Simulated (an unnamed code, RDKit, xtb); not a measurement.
# Isomers of C5H7FS2, a sample narrowed down

Which of a sample of isomers of C5H7FS2 is the most stable in the gas at 298.15 K, and what are its properties? The sample is small against all isomers, and the most stable one of this formula need not be in it.

Plan: many cheap relaxations first (GFN2-xTB), then density-functional screening, relaxation at r2SCAN-D4/def2-SVP, vibrations (at GFN2-xTB) and a final energy. The numbers are computed, not measured.

### 1 Possible bonding patterns

Isomers were taken from a list of plausible structures; this is a sample, not all of them. That gives 8 candidates.

| label | SMILES | spin |
| --- | --- | --- |
| c336 | FCSSC1=CCC1 | singlet |
| c344 | CC(=S)[C@@H]1SC[C@H]1F | singlet |
| c351 | C#CCSS[C@H](C)F | singlet |
| c622 | CC#C[C@H](F)SSC | singlet |
| c691 | CSCSC1=C(F)C1 | singlet |
| c745 | FCC1(S)CC(=S)C1 | singlet |
| c867 | F/C=C1/CCSCS1 | singlet |
| c941 | CSC1=C(F)CCS1 | singlet |

Candidates are built by distance geometry, with a force field where one applies, in up to four conformers (letters a to d).

### 2 Cheap relaxation of all starts

All 25 starts are relaxed the same way. One of them, c336a (taken from a list of plausible isomers, embedded by distance geometry and MMFF94), in full:

File start.xyz:

```xyz
15
c336a
C     -0.667603    -1.299436    -2.824845
C      0.515120     0.585746     0.021424
C      0.188872     1.336965     1.130559
C      0.255824     0.139047     2.027864
C      0.618517    -0.707699     0.842618
F     -1.387662    -1.489190    -1.688455
S      1.034588    -0.773043    -2.488286
S      0.694986     1.099085    -1.602997
H     -1.229356    -0.596152    -3.507119
H     -0.692345    -2.258472    -3.387025
H      0.048131     2.374781     1.293223
H      1.009767     0.142717     2.849804
H     -0.711486    -0.130656     2.516566
H      1.590331    -1.165996     0.919819
H     -0.104591    -1.494601     0.602778
```

Command:

```
$ xtb start.xyz --gfn 2 --opt
```

What it wrote, shortened:

```text
* xtb version 6.7.1
[...]
          :  # basis functions                  51          :
[...]
          :  # electrons                        46          :
[...]
          :  Hamiltonian                  GFN2-xTB          :
[...]
          :  net charge                          0          :
          :  unpaired electrons                  0          :
[...]
   *** convergence criteria satisfied after 13 iterations ***
[...]
   *** GEOMETRY OPTIMIZATION CONVERGED AFTER 15 ITERATIONS ***
[...]
   *** convergence criteria satisfied after 3 iterations ***
[...]
         ::                     SUMMARY                     ::
         :::::::::::::::::::::::::::::::::::::::::::::::::::::
         :: total energy             -25.455542459292 Eh    ::
         :: gradient norm              0.000456564061 Eh/a0 ::
         :: HOMO-LUMO gap              3.106629340030 eV    ::
         ::.................................................::
         :: SCC energy               -25.701243833660 Eh    ::
         :: -> isotropic ES            0.014765916435 Eh    ::
         :: -> anisotropic ES          0.001820623801 Eh    ::
         :: -> anisotropic XC          0.009327325408 Eh    ::
         :: -> dispersion             -0.012574988410 Eh    ::
         :: repulsion energy           0.245701374368 Eh    ::
         :: add. restraining           0.000000000000 Eh    ::
         :: total charge               0.000000000000 e     ::
         :::::::::::::::::::::::::::::::::::::::::::::::::::::
[...]
        23        2.0000           -0.3755767             -10.2200 (HOMO)
        24                         -0.2614102              -7.1133 (LUMO)
[...]
     #   Z          covCN         q      C6AA      α(0)
     1   6          3.602     0.139    18.853     6.279
     2   6          3.292     0.033    25.642     8.124
     3   6          3.196    -0.055    28.810     8.751
     4   6          4.156    -0.055    21.477     6.582
     5   6          4.101    -0.054    21.458     6.579
     6   9          0.797    -0.229    11.537     4.012
     7  16          1.963    -0.085   144.573    20.237
     8  16          1.968    -0.070   143.981    20.196
     9   1          0.924     0.072     2.061     2.245
    10   1          0.924     0.072     2.064     2.246
    11   1          0.926     0.035     2.521     2.483
    12   1          0.925     0.045     2.383     2.414
    13   1          0.925     0.046     2.365     2.405
    14   1          0.925     0.048     2.345     2.394
[...]
     #   Z sym  total        # sym  WBO       # sym  WBO       # sym  WBO
 ---------------------------------------------------------------------------
     1   6      3.900 --     7      0.967     9      0.967    10      0.965
                             6      0.963
     2   6      3.939 --     3      1.817     8      1.016     5      1.006
     3   6      3.976 --     2      1.817     4      1.014    11      0.971
     4   6      3.989 --     3      1.014     5      0.987    13      0.967
                            12      0.967
     5   6      3.990 --     2      1.006     4      0.987    14      0.968
                            15      0.966
     6   9      1.044 --     1      0.963
     7  16      2.305 --     8      1.219     1      0.967
     8  16      2.446 --     7      1.219     2      1.016
     9   1      0.995 --     1      0.967
    10   1      0.994 --     1      0.965
[...]
molecular dipole:
                 x           y           z       tot (Debye)
 q only:       -0.035      -0.053      -0.039
   full:       -0.260      -0.116       0.021       0.726
molecular quadrupole (traceless):
[...]
          | TOTAL ENERGY              -25.455542459292 Eh   |
          | GRADIENT NORM               0.000456564061 Eh/α |
          | HOMO-LUMO GAP               3.106629340030 eV   |
           -------------------------------------------------
[...]
```

### 3 What the search left

25 of the 25 relaxations converged; 1 ended on a minimum already found. 24 distinct structures remain, the lowest 22 here:

| label | start | SMILES after | spin | energy (kcal/mol) |
| --- | --- | --- | --- | --- |
| c941a | drawn | CSC1=C(F)CCS1 | singlet | 0.0 |
| c344d | drawn | CC(=S)[C@@H]1SC[C@H]1F | singlet | 2.6 |
| c344b | drawn | CC(=S)[C@@H]1SC[C@H]1F | singlet | 3.7 |
| c344a | drawn | CC(=S)[C@@H]1SC[C@H]1F | singlet | 3.8 |
| c867a | drawn | F/C=C1/CCSCS1 | singlet | 4.7 |
| c745b | drawn | FCC1(S)CC(=S)C1 | singlet | 6.6 |
| c745c | drawn | FCC1(S)CC(=S)C1 | singlet | 7.1 |
| c745a | drawn | FCC1(S)CC(=S)C1 | singlet | 7.1 |
| c745d | drawn | FCC1(S)CC(=S)C1 | singlet | 9.0 |
| c336a | drawn | FCSSC1=CCC1 | singlet | 9.4 |
| c336c | drawn | FCSSC1=CCC1 | singlet | 10.5 |
| c336d | drawn | FCSSC1=CCC1 | singlet | 11.6 |
| c336b | drawn | FCSSC1=CCC1 | singlet | 12.2 |
| c622a | drawn | CC#C[C@H](F)SSC | singlet | 15.8 |
| c622b | drawn | CC#C[C@H](F)SSC | singlet | 16.6 |
| c622c | drawn | CC#C[C@H](F)SSC | singlet | 17.6 |
| c622d | drawn | CC#C[C@H](F)SSC | singlet | 18.6 |
| c351a | drawn | C#CCSS[C@H](C)F | singlet | 19.4 |
| c351c | drawn | C#CCSS[C@H](C)F | singlet | 19.4 |
| c351d | drawn | C#CCSS[C@H](C)F | singlet | 20.0 |
| c351b | drawn | C#CCSS[C@H](C)F | singlet | 20.6 |
| c691b | drawn | CSCSC1=C(F)C1 | singlet | 55.2 |

### 4 Second filter: single points

A choice of the minima (the low ones first, few conformers of a pattern, up to a cap) and the lowest that fell apart get a single point at r2SCAN-D4/def2-SVP on the tight-binding geometry, and one at HF/STO-3G for comparison. The lowest singlets are also tried as triplets at the same geometry (label ending in t). Within 30 kcal/mol but not screened, among others: c344a, c745a, c745d, c336d, c336b, c622c, c622d, c351d, c351b. The first, c941a:

File input.yaml:

```yaml
crystal:
  periodic: [false, false, false]
  atoms:
    - {symbol: C, position_ang: [-3.557791, 0.342024, 0.914091]}
    - {symbol: C, position_ang: [-1.194281, 1.124254, -0.334757]}
    - {symbol: C, position_ang: [-0.706927, -0.115594, -0.402086]}
    - {symbol: C, position_ang: [0.733151, -0.280136, -0.793038]}
    - {symbol: C, position_ang: [1.146906, 1.032442, -1.445559]}
    - {symbol: F, position_ang: [-1.392127, -1.243416, -0.100164]}
    - {symbol: S, position_ang: [-2.757227, 1.766861, 0.118034]}
    - {symbol: S, position_ang: [0.010113, 2.330304, -0.810146]}
    - {symbol: H, position_ang: [-4.488752, 0.722266, 1.322197]}
    - {symbol: H, position_ang: [-2.924350, -0.034350, 1.711339]}
    - {symbol: H, position_ang: [-3.758337, -0.432663, 0.181687]}
    - {symbol: H, position_ang: [1.333832, -0.488693, 0.099198]}
    - {symbol: H, position_ang: [0.848346, -1.121347, -1.479281]}
    - {symbol: H, position_ang: [2.163877, 1.330998, -1.205559]}
    - {symbol: H, position_ang: [1.023303, 1.004108, -2.528289]}
basis:
  gaussian:
    orbitals: def2-SVP
scf:
  lower_state_search: off
hamiltonian:
  xc: {name: r2SCAN}
  dispersion: d4
```

Command:

```
$ dft run input.yaml --threads 4 --pin off --max-ram 7830MiB --events-out events.jsonl --progress --plain --runs-dir runs
```

What it wrote, shortened:

```text
Warning: RAYON_NUM_THREADS=4 ignored (pool sized by the plan → 4); use --threads N
Functional definition: r2SCAN
  name "r2SCAN"
[...]
1754 factors; their error is unknown
[...]
mean field -29667.42998674 eV, -1090.2579427065 hartree, gradient 3.5e-6 eV, S^2 0.000000; 0 other end points of the search recorded, 0 dependent functions left out
reference -29667.42999701 eV, -1090.2579430839 hartree; 39, 39 occupied and 116, 116 virtual orbitals, 1754 factors
Total energy: -29667.54867851 eV, -1090.2623045483 hartree
Checks for a lower state left out: stability, starts, cluster_reference, orbital_swaps, neighbouring_geometries, increment
```

Run time: 2.4 s. Hardware: 4 threads of Arm Neoverse V1, shared host; peak memory 0.22 GiB.

Relative energies in kcal/mol, each column from its lowest structure that stays in one piece:

| label | SMILES | spin | GFN2-xTB | HF/STO-3G | r2SCAN-D4/def2-SVP |
| --- | --- | --- | --- | --- | --- |
| c941a | CSC1=C(F)CCS1 | singlet | 0.0 | 0.0 | 0.0 |
| c867a | F/C=C1/CCSCS1 | singlet | 4.7 | 7.9 | 1.7 |
| c344d | CC(=S)[C@@H]1SC[C@H]1F | singlet | 2.6 | 30.2 | 7.0 |
| c344b | CC(=S)[C@@H]1SC[C@H]1F | singlet | 3.7 | 31.3 | 7.6 |
| c745c | FCC1(S)CC(=S)C1 | singlet | 7.1 | 40.8 | 12.0 |
| c745b | FCC1(S)CC(=S)C1 | singlet | 6.6 | 40.7 | 13.2 |
| c336a | FCSSC1=CCC1 | singlet | 9.4 | 37.6 | 22.1 |
| c336c | FCSSC1=CCC1 | singlet | 10.5 | 38.1 | 24.1 |
| c622a | CC#C[C@H](F)SSC | singlet | 15.8 | 50.7 | 29.5 |
| c622b | CC#C[C@H](F)SSC | singlet | 16.6 | 51.7 | 30.7 |
| c351a | C#CCSS[C@H](C)F | singlet | 19.4 | 55.4 | 31.7 |
| c351c | C#CCSS[C@H](C)F | singlet | 19.4 | 57.4 | 32.6 |
| c344dt | CC(=S)[C@@H]1SC[C@H]1F | triplet | – | – | 51.9 |
| c941at | CSC1=C(F)CCS1 | triplet | – | – | 79.7 |
| c867at | F/C=C1/CCSCS1 | triplet | – | – | 88.9 |

Measured from c941a, GFN2-xTB misplaces c622b by 14 kcal/mol against r2SCAN-D4/def2-SVP, so minima dropped on its energies alone could hide the lowest isomer.

### 5 Refinement at r2SCAN-D4/def2-SVP

4 candidates are relaxed at r2SCAN-D4/def2-SVP (chosen among the lowest in one piece, one conformer a pattern). The first, c941a:

input.yaml: that of step 4 with these lines changed.

```diff
@@ -21,6 +21,8 @@
     orbitals: def2-SVP
+hamiltonian:
+  xc: r2scan
+  dispersion: d4
 scf:
   lower_state_search: off
-hamiltonian:
-  xc: {name: r2SCAN}
-  dispersion: d4
+relax:
+  f_tol: 0.006
```

Command:

```
$ dft run input.yaml --threads 4 --pin off --max-ram 7830MiB --events-out events.jsonl --progress --plain --runs-dir runs
```

What it wrote, shortened:

```text
Warning: RAYON_NUM_THREADS=4 ignored (pool sized by the plan → 4); use --threads N
[...]
Functional definition: r2SCAN
  name "r2SCAN"
[...]
1754 factors; their error is unknown
[...]
mean field -29667.42998565 eV, -1090.2579426664 hartree, gradient 4.3e-6 eV, S^2 0.000000; 0 other end points of the search recorded, 0 dependent functions left out
[...]
reference -29667.42999592 eV, -1090.2579430437 hartree; 39, 39 occupied and 116, 116 virtual orbitals, 1754 factors
relax step   1: F+E_penalty+E_count = -29667.54866715 eV  Δ(F+E_penalty+E_count) = +0.000e0 eV  max|allowed force component| = 1.096e0 eV/Å  Δτ_max = 0.0000 Å  (21 SCF iters, accepted)
[...]
relax step   4: F+E_penalty+E_count = -29667.61852338 eV  Δ(F+E_penalty+E_count) = -7.850e-3 eV  max|allowed force component| = 1.614e-1 eV/Å  Δτ_max = 0.0883 Å  (21 SCF iters, accepted)
[...]
Atom 6 at    -2.934665     1.580012    -0.250216 Å, force     0.000704    -0.001571     0.001590 eV/Å
Atom 7 at    -0.000541     2.302371    -0.602136 Å, force    -0.001138    -0.001435    -0.001441 eV/Å
Atom 8 at    -4.468940     0.695117     1.321562 Å, force    -0.000017     0.000058    -0.000269 eV/Å
Atom 9 at    -2.790480     0.492459     1.921396 Å, force    -0.000345     0.000293    -0.001160 eV/Å
Atom 10 at    -3.446436    -0.626826     0.667897 Å, force     0.000455     0.001320    -0.000105 eV/Å
Atom 11 at     1.119714    -0.560000     0.170849 Å, force     0.000223     0.000311    -0.000263 eV/Å
Atom 12 at     0.974152    -1.120769    -1.514164 Å, force     0.000092     0.000196    -0.000119 eV/Å
Atom 13 at     2.183359     1.305082    -1.007233 Å, force     0.000050    -0.000377    -0.000310 eV/Å
Atom 14 at     1.088030     1.116118    -2.414700 Å, force    -0.000582     0.000376    -0.000143 eV/Å
Dipole moment:     0.292465    -0.337434     0.118966 e Å
Checks for a lower state left out: stability, starts, cluster_reference, orbital_swaps, neighbouring_geometries, increment
```

Run time: 36 s. Hardware: 4 threads of Arm Neoverse V1, shared host; peak memory 0.23 GiB.

Energy change by step (eV): 0.0000, -0.0475, -0.0620, -0.0699, -0.0766, -0.0807, -0.0839, -0.0854, -0.0863, -0.0868, -0.0869, -0.0870, -0.0870.

After the run. Bond lengths: C2–C3 1.351 Å, C3–C4 1.496 Å, C4–C5 1.530 Å, C3–F6 1.341 Å, C1–S7 1.820 Å, C2–S7 1.749 Å, C2–S8 1.782 Å, C5–S8 1.848 Å, C1–H9 1.099 Å, C1–H10 1.100 Å, C1–H11 1.098 Å, C4–H12 1.109 Å, C4–H13 1.103 Å, C5–H14 1.099 Å, C5–H15 1.102 Å. Some angles: C2–C3–C4 116.8°, C2–C3–F6 123.9°, C4–C3–F6 119.1°, C3–C2–S7 129.0°, C3–C2–S8 112.0°, S7–C2–S8 119.0°, C3–C4–C5 104.4°, C4–C5–S8 106.5°, C1–S7–C2 101.3°, C2–S8–C5 89.9°.

### 6 After refinement

| label | spin | r2SCAN-D4/def2-SVP (kcal/mol) | r2SCAN-D4/def2-SVP, relaxed (kcal/mol) | time |
| --- | --- | --- | --- | --- |
| c941a | singlet | 0.0 | 0.0 | 36 s |
| c867a | singlet | 1.7 | 2.7 | 26 s |
| c344d | singlet | 7.0 | 6.6 | 65 s |
| c745c | singlet | 12.0 | 12.0 | 41 s |

c941a: Bond lengths: C2–C3 1.351 Å, C3–C4 1.496 Å, C4–C5 1.530 Å, C3–F6 1.341 Å, C1–S7 1.820 Å, C2–S7 1.749 Å, C2–S8 1.782 Å, C5–S8 1.848 Å, C1–H9 1.099 Å, C1–H10 1.100 Å, C1–H11 1.098 Å, C4–H12 1.109 Å, C4–H13 1.103 Å, C5–H14 1.099 Å, C5–H15 1.102 Å. Some angles: C2–C3–C4 116.8°, C2–C3–F6 123.9°, C4–C3–F6 119.1°, C3–C2–S7 129.0°, C3–C2–S8 112.0°, S7–C2–S8 119.0°, C3–C4–C5 104.4°, C4–C5–S8 106.5°, C1–S7–C2 101.3°, C2–S8–C5 89.9°.

c867a: Bond lengths: C1–C2 1.342 Å, C2–C3 1.506 Å, C3–C4 1.529 Å, C1–F6 1.340 Å, C4–S7 1.836 Å, C5–S7 1.824 Å, C2–S8 1.772 Å, C5–S8 1.817 Å, C1–H9 1.094 Å, C3–H10 1.106 Å, C3–H11 1.104 Å, C4–H12 1.102 Å, C4–H13 1.101 Å, C5–H14 1.100 Å, C5–H15 1.101 Å. Some angles: C1–C2–C3 121.6°, C1–C2–S8 119.0°, C3–C2–S8 119.3°, C2–C1–F6 121.7°, C2–C3–C4 112.9°, C3–C4–S7 113.4°, C4–S7–C5 99.7°, S7–C5–S8 115.7°, C2–S8–C5 98.3°, C2–C1–H9 124.6°.

c344d: Bond lengths: C1–C2 1.496 Å, C2–C3 1.499 Å, C3–C5 1.527 Å, C4–C5 1.528 Å, C5–F6 1.373 Å, C2–S7 1.633 Å, C3–S8 1.879 Å, C4–S8 1.848 Å, C1–H9 1.104 Å, C1–H10 1.106 Å, C1–H11 1.097 Å, C3–H12 1.108 Å, C4–H13 1.102 Å, C4–H14 1.099 Å, C5–H15 1.103 Å. Some angles: C1–C2–C3 114.5°, C1–C2–S7 123.7°, C3–C2–S7 121.9°, C2–C3–C5 121.2°, C2–C3–S8 116.0°, C5–C3–S8 89.6°, C3–C5–C4 96.8°, C3–C5–F6 114.5°, C4–C5–F6 114.3°, C5–C4–S8 90.7°.

c745c: Bond lengths: C1–C2 1.515 Å, C2–C3 1.560 Å, C3–C4 1.514 Å, C2–C5 1.558 Å, C4–C5 1.514 Å, C1–F6 1.387 Å, C2–S7 1.827 Å, C4–S8 1.614 Å, C1–H9 1.103 Å, C1–H10 1.105 Å, S7–H11 1.354 Å, C3–H12 1.105 Å, C3–H13 1.102 Å, C5–H14 1.106 Å, C5–H15 1.101 Å. Some angles: C1–C2–C3 116.4°, C1–C2–C5 117.0°, C1–C2–S7 110.2°, C3–C2–C5 88.3°, C3–C2–S7 109.2°, C5–C2–S7 114.1°, C2–C1–F6 109.4°, C2–C3–C4 88.2°, C3–C4–C5 91.6°, C3–C4–S8 134.0°.

### 7 Vibrations and thermal terms

The lowest few in one piece go on as finalists (c745c drops out). In this search the thermal terms come from GFN2-xTB at its own nearest minimum. The first, c941a:

File start.xyz:

```xyz
15
c941a
C     -3.445809     0.405069     1.042839
C     -1.287303     1.071038    -0.545761
C     -0.800473    -0.177354    -0.716522
C      0.686065    -0.314166    -0.819806
C      1.159550     1.053382    -1.316582
F     -1.556488    -1.284475    -0.689756
S     -2.934665     1.580012    -0.250216
S     -0.000541     2.302371    -0.602136
H     -4.468940     0.695117     1.321562
H     -2.790480     0.492459     1.921396
H     -3.446436    -0.626826     0.667897
H      1.119714    -0.560000     0.170849
H      0.974152    -1.120769    -1.514164
H      2.183359     1.305082    -1.007233
H      1.088030     1.116118    -2.414700
```

Command:

```
$ xtb start.xyz --gfn 2 --ohess tight
```

What it wrote, shortened:

```text
* xtb version 6.7.1
[...]
          :  # basis functions                  51          :
[...]
          :  # electrons                        46          :
[...]
          :  Hamiltonian                  GFN2-xTB          :
[...]
          :  net charge                          0          :
          :  unpaired electrons                  0          :
[...]
   *** convergence criteria satisfied after 12 iterations ***
[...]
   *** GEOMETRY OPTIMIZATION CONVERGED AFTER 26 ITERATIONS ***
[...]
   *** convergence criteria satisfied after 3 iterations ***
[...]
         ::                     SUMMARY                     ::
         :::::::::::::::::::::::::::::::::::::::::::::::::::::
         :: total energy             -25.470447536459 Eh    ::
         :: gradient norm              0.000139126743 Eh/a0 ::
         :: HOMO-LUMO gap              3.493936703460 eV    ::
         ::.................................................::
         :: SCC energy               -25.713419169995 Eh    ::
         :: -> isotropic ES            0.014242687314 Eh    ::
         :: -> anisotropic ES          0.000924138175 Eh    ::
         :: -> anisotropic XC          0.009414448069 Eh    ::
         :: -> dispersion             -0.012852244750 Eh    ::
         :: repulsion energy           0.242971633536 Eh    ::
         :: add. restraining           0.000000000000 Eh    ::
         :: total charge              -0.000000000000 e     ::
         :::::::::::::::::::::::::::::::::::::::::::::::::::::
[...]
        23        2.0000           -0.3609016              -9.8206 (HOMO)
        24                         -0.2325018              -6.3267 (LUMO)
[...]
molecular dipole:
                 x           y           z       tot (Debye)
 q only:        0.421      -0.294      -0.018
   full:        0.500      -0.851       0.018       2.508
molecular quadrupole (traceless):
[...]
          | TOTAL ENERGY              -25.470447536459 Eh   |
          | TOTAL ENTHALPY            -25.352553835315 Eh   |
          | TOTAL FREE ENERGY         -25.397565869609 Eh   |
          | GRADIENT NORM               0.000139138189 Eh/α |
[...]
```

### 8 Thermal terms of the finalists

As xtb prints them, at 298.15 K, with its own treatment of low modes:

| label | SMILES | spin | lowest mode (cm⁻¹) | zero-point (kcal/mol) | G − E (kcal/mol) |
| --- | --- | --- | --- | --- | --- |
| c941a | CSC1=C(F)CCS1 | singlet | 33 | 67.6 | 45.7 |
| c867a | F/C=C1/CCSCS1 | singlet | 33 | 68.0 | 46.8 |
| c344d | CC(=S)[C@@H]1SC[C@H]1F | singlet | 33 | 67.8 | 45.8 |

### 9 Energies at the top level

Each finalist gets a single point at CCSD(T)/def2-SVP + MP2/def2-TZVPP - MP2/def2-SVP.

c941a, CCSD(T)/def2-SVP:

File input.yaml:

```yaml
basis:
  gaussian: {orbitals: def2-SVP}
crystal:
  periodic: [false, false, false]
  atoms:
    - {symbol: C, position_ang: [-3.445809, 0.405069, 1.042839]}
    - {symbol: C, position_ang: [-1.287303, 1.071038, -0.545761]}
    - {symbol: C, position_ang: [-0.800473, -0.177354, -0.716522]}
    - {symbol: C, position_ang: [0.686065, -0.314166, -0.819806]}
    - {symbol: C, position_ang: [1.159550, 1.053382, -1.316582]}
    - {symbol: F, position_ang: [-1.556488, -1.284475, -0.689756]}
    - {symbol: S, position_ang: [-2.934665, 1.580012, -0.250216]}
    - {symbol: S, position_ang: [-0.000541, 2.302371, -0.602136]}
    - {symbol: H, position_ang: [-4.468940, 0.695117, 1.321562]}
    - {symbol: H, position_ang: [-2.790480, 0.492459, 1.921396]}
    - {symbol: H, position_ang: [-3.446436, -0.626826, 0.667897]}
    - {symbol: H, position_ang: [1.119714, -0.560000, 0.170849]}
    - {symbol: H, position_ang: [0.974152, -1.120769, -1.514164]}
    - {symbol: H, position_ang: [2.183359, 1.305082, -1.007233]}
    - {symbol: H, position_ang: [1.088030, 1.116118, -2.414700]}
magnetization: {spin_polarized: false}
correlation: {method: ccsd_t, frozen_orbitals: {C: 1, S: 5, H: 0, F: 1}}
```

Command:

```
$ dft run input.yaml --threads 4 --pin off --max-ram 7830MiB --events-out events.jsonl --progress --plain --runs-dir runs
```

What it wrote, shortened:

```text
Warning: RAYON_NUM_THREADS=4 ignored (pool sized by the plan → 4); use --threads N
Functional definition: HF
  name "HF"
[...]
1545 factors; integrals over basis functions are off by at most 1.3e-3 eV
[...]
mean field -29589.53221564 eV, -1087.3952524195 hartree, gradient 2.3e-6 eV, S^2 0.000000; 0 other end points of the search recorded, 0 dependent functions left out; unrestricted orbitals would lower it
16 core orbitals not correlated: weight in the atoms' cores, before any rotation towards them, 1.000 or more for the frozen orbitals, at most 0.000 for the correlated occupied ones
reference -29589.53221564 eV, -1087.3952524195 hartree; 23, 23 occupied and 116, 116 virtual orbitals, 1545 factors
second order -30.62138421 eV of doubles, -0.00000000 eV of singles
cycle   1  -31.46297667 eV  change   -8.4e-1 eV  update   1.3e-1
[...]
cycle   9  -32.47908432 eV  change   -1.5e-5 eV  update   4.7e-5
perturbative correction -1.13820802 eV, -0.0418283733 hartree
Total energy: -29623.14950798 eV, -1088.6306651265 hartree
```

Wall time 46 s (4 threads of Arm Neoverse V1, shared host); peak memory 1.5 GiB.

(Continued in part 2 of 2.)
